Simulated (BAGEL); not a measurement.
# C3H9Ga (trimethylgallium (TMGa)) at HF/3-21G (density fitting with cc-pvqz-jkfit)

Aim: the energy change on altering one bond length of C3H9Ga (trimethylgallium (TMGa)) at HF/3-21G (density fitting with cc-pvqz-jkfit), from 2 runs. 

The calculation is run with BAGEL 1.2.2.

4 further runs of the same task are left out: 3 that didn't finish, 1 set aside as unsound or not needed.

### Step 1. The system as given

C3H9Ga: 13 atoms, total charge 0, spin state singlet. As SMILES, `C[Ga](C)C`. The shape is that of a PBE0-D4/def2-TZVP optimisation.

Bond lengths: C1–Ga2 1.976 Å, Ga2–C3 1.976 Å, Ga2–C4 1.976 Å, C1–H5 1.092 Å, C1–H6 1.096 Å, C1–H7 1.092 Å, C3–H8 1.092 Å, C3–H9 1.092 Å, C3–H10 1.096 Å, C4–H11 1.092 Å, C4–H12 1.096 Å, C4–H13 1.092 Å. Some angles: C1–Ga2–C3 119.7°, C1–Ga2–C4 120.1°, C3–Ga2–C4 120.1°, Ga2–C1–H5 111.9°, Ga2–C1–H6 109.2°, Ga2–C1–H7 112.2°, Ga2–C3–H8 111.9°, Ga2–C3–H9 112.2°, Ga2–C3–H10 109.2°, Ga2–C4–H11 112.0°.

### Step 2. The energy at HF/3-21G (density fitting with cc-pvqz-jkfit)

The input, input.json:

```json
{ "bagel" : [

{
  "title" : "molecule",
  "basis" : "3-21g",
  "df_basis" : "cc-pvqz-jkfit",
  "angstrom" : true,
  "geometry" : [
    { "atom" : "C", "xyz" : [      -0.386610,       1.662740,      -0.990030 ] },
    { "atom" : "Ga", "xyz" : [       0.030950,      -0.015220,      -0.033330 ] },
    { "atom" : "C", "xyz" : [       1.404300,      -0.017040,       1.387570 ] },
    { "atom" : "C", "xyz" : [      -0.984810,      -1.662120,      -0.433110 ] },
    { "atom" : "H", "xyz" : [       0.495980,       2.295540,      -1.105570 ] },
    { "atom" : "H", "xyz" : [      -1.118900,       2.235600,      -0.410630 ] },
    { "atom" : "H", "xyz" : [      -0.822360,       1.479540,      -1.974110 ] },
    { "atom" : "H", "xyz" : [       2.207150,       0.693340,       1.179140 ] },
    { "atom" : "H", "xyz" : [       1.838150,      -1.007150,       1.540450 ] },
    { "atom" : "H", "xyz" : [       0.944020,       0.286540,       2.334210 ] },
    { "atom" : "H", "xyz" : [      -1.317660,      -1.695390,      -1.472580 ] },
    { "atom" : "H", "xyz" : [      -1.882270,      -1.692900,       0.194460 ] },
    { "atom" : "H", "xyz" : [      -0.407960,      -2.563490,      -0.216480 ] }
  ]
},

{ "title" : "hf" },

{ "title" : "print", "file" : "orbitals.molden", "orbitals" : true }

]}
```

Started as:

```console
$ BAGEL_NUM_THREADS=1 BAGEL input.json > input.out
```

Standard output:

```text
* using 1 threads per process

  ===============================================================
  ===============================================================

  *** Geometry ***

  { "atom" : "C", "xyz" : [     -0.730587,      3.142123,     -1.870886 ] },
  { "atom" : "Ga", "xyz" : [      0.058487,     -0.028762,     -0.062985 ] },
  { "atom" : "C", "xyz" : [      2.653742,     -0.032201,      2.622127 ] },
  { "atom" : "C", "xyz" : [     -1.861021,     -3.140952,     -0.818459 ] },
  { "atom" : "H", "xyz" : [      0.937266,      4.337942,     -2.089225 ] },
  { "atom" : "H", "xyz" : [     -2.114415,      4.224672,     -0.775978 ] },
  { "atom" : "H", "xyz" : [     -1.554035,      2.795925,     -3.730527 ] },
  { "atom" : "H", "xyz" : [      4.170909,      1.310223,      2.228252 ] },
  { "atom" : "H", "xyz" : [      3.473600,     -1.903238,      2.911029 ] },
  { "atom" : "H", "xyz" : [      1.783939,      0.541482,      4.411018 ] },
  { "atom" : "H", "xyz" : [     -2.490017,     -3.203823,     -2.782773 ] },
  { "atom" : "H", "xyz" : [     -3.556975,     -3.199117,      0.367476 ] },
  { "atom" : "H", "xyz" : [     -0.770933,     -4.844294,     -0.409088 ] },

  Number of auxiliary basis functions:      995

  Since a DF basis is specified, we compute 2- and 3-index integrals:
    o Being stored without compression. Storage requirement is 0.036 GB

  Number of basis functions:       67
  Number of electrons      :       58

    * METHOD: MOLECULE                             0.57

  *** RHF ***

  === Nuclear Repulsion ===
   270.3590132112

      * DIIS with orbital gradients will be used.

  === RHF iteration (3-21g) ===
      0      -2031.93625370          0.01882296           0.10
      1      -2032.04358196          0.00615185           0.09
      2      -2032.05837728          0.00112684           0.09
      3      -2032.05911538          0.00008119           0.09
      4      -2032.05912574          0.00001232           0.09
      5      -2032.05912593          0.00000288           0.09
      6      -2032.05912594          0.00000059           0.10
      7      -2032.05912594          0.00000011           0.10
      8      -2032.05912594          0.00000004           0.10
      9      -2032.05912594          0.00000001           0.10
    * SCF iteration converged.

    * Permanent dipole moment:
           (    0.018518,    -0.009767,    -0.020361) a.u.

    * METHOD: HF                                   1.15

    * METHOD: PRINT                                0.01

  ===============================================================
```

Wall time 1.9 s (1 thread of AMD EPYC 9R45 (Zen 5), shared host); peak memory 0.19 GiB.

### Step 3. The distorted shape

The input, job.json:

```json
{ "bagel": [

{
  "title": "molecule",
  "basis": "3-21g",
  "df_basis": "cc-pvqz-jkfit",
  "angstrom": true,
  "geometry": [
    { "atom": "C", "xyz": [   -0.251975,    1.667358,   -1.084177 ] },
    { "atom": "Ga", "xyz": [    0.165585,   -0.010602,   -0.127477 ] },
    { "atom": "C", "xyz": [    1.538935,   -0.012422,    1.293423 ] },
    { "atom": "C", "xyz": [   -0.850175,   -1.657502,   -0.527257 ] },
    { "atom": "H", "xyz": [    0.630615,    2.300158,   -1.199717 ] },
    { "atom": "H", "xyz": [   -0.984265,    2.240218,   -0.504777 ] },
    { "atom": "H", "xyz": [   -0.687725,    1.484158,   -2.068257 ] },
    { "atom": "H", "xyz": [    2.341785,    0.697958,    1.084993 ] },
    { "atom": "H", "xyz": [    1.972785,   -1.002532,    1.446303 ] },
    { "atom": "H", "xyz": [    1.078655,    0.291158,    2.240063 ] },
    { "atom": "H", "xyz": [   -1.183025,   -1.690772,   -1.566727 ] },
    { "atom": "H", "xyz": [   -1.882270,   -1.692900,    0.194460 ] },
    { "atom": "H", "xyz": [   -0.273325,   -2.558872,   -0.310627 ] }
  ]
},
{ "title": "hf", "charge": 0 },
{ "title": "print", "file": "orbitals.molden", "orbitals": true }

]}
```

Started as:

```console
$ BAGEL_NUM_THREADS=1 BAGEL job.json > job.out
```

Standard output:

```text
* using 1 threads per process

  ===============================================================
  ===============================================================

  *** Geometry ***

  { "atom" : "C", "xyz" : [     -0.476164,      3.150850,     -2.048798 ] },
  { "atom" : "Ga", "xyz" : [      0.312910,     -0.020035,     -0.240897 ] },
  { "atom" : "C", "xyz" : [      2.908166,     -0.023474,      2.444215 ] },
  { "atom" : "C", "xyz" : [     -1.606598,     -3.132225,     -0.996371 ] },
  { "atom" : "H", "xyz" : [      1.191690,      4.346669,     -2.267137 ] },
  { "atom" : "H", "xyz" : [     -1.859991,      4.233398,     -0.953890 ] },
  { "atom" : "H", "xyz" : [     -1.299612,      2.804652,     -3.908439 ] },
  { "atom" : "H", "xyz" : [      4.425332,      1.318949,      2.050340 ] },
  { "atom" : "H", "xyz" : [      3.728023,     -1.894511,      2.733117 ] },
  { "atom" : "H", "xyz" : [      2.038363,      0.550209,      4.233106 ] },
  { "atom" : "H", "xyz" : [     -2.235593,     -3.195096,     -2.960685 ] },
  { "atom" : "H", "xyz" : [     -3.556975,     -3.199117,      0.367476 ] },
  { "atom" : "H", "xyz" : [     -0.516509,     -4.835567,     -0.587000 ] },

  Number of auxiliary basis functions:      995

  Since a DF basis is specified, we compute 2- and 3-index integrals:
    o Being stored without compression. Storage requirement is 0.036 GB

  Number of basis functions:       67
  Number of electrons      :       58

    * METHOD: MOLECULE                             0.59

  *** RHF ***

  === Nuclear Repulsion ===
   269.6114083964

      * DIIS with orbital gradients will be used.

  === RHF iteration (3-21g) ===
      0      -2031.92491031          0.01861625           0.10
      1      -2032.03012586          0.00613514           0.09
      2      -2032.04490045          0.00116246           0.10
      3      -2032.04567105          0.00009032           0.10
      4      -2032.04568222          0.00002715           0.10
      5      -2032.04568269          0.00000658           0.10
      6      -2032.04568273          0.00000201           0.10
      7      -2032.04568273          0.00000033           0.09
      8      -2032.04568273          0.00000010           0.10
      9      -2032.04568273          0.00000004           0.09
     10      -2032.04568273          0.00000001           0.10
    * SCF iteration converged.

    * Permanent dipole moment:
           (   -0.036747,    -0.013882,     0.016659) a.u.

    * METHOD: HF                                   1.25

    * METHOD: PRINT                                0.01

  ===============================================================
```

Wall time 2 s (1 thread of AMD EPYC 9R45 (Zen 5), shared host); peak memory 0.19 GiB.

### Step 4. Results

At HF/3-21G (density fitting with cc-pvqz-jkfit):

| quantity | value |
| --- | --- |
| first shape: total energy | -2032.05913 Eh |
| first shape: dipole moment | 0.07 D |
| first shape: HOMO energy | -10.18 eV |
| first shape: LUMO energy | 2.40 eV |
| first shape: HOMO–LUMO gap | 12.57 eV |
| distorted shape: total energy | -2032.04568 Eh |
| distorted shape: dipole moment | 0.11 D |
| distorted shape: HOMO energy | -10.19 eV |
| distorted shape: LUMO energy | 2.39 eV |
| distorted shape: HOMO–LUMO gap | 12.58 eV |
| energy change with the C4–H12 bond stretched from 1.096 to 1.260 Å | 0.366 eV |

With the C4–H12 bond stretched from 1.096 to 1.260 Å the energy rises by 0.37 eV (35.3 kJ/mol). The first shape isn't relaxed at this level, so the change isn't measured from a minimum.
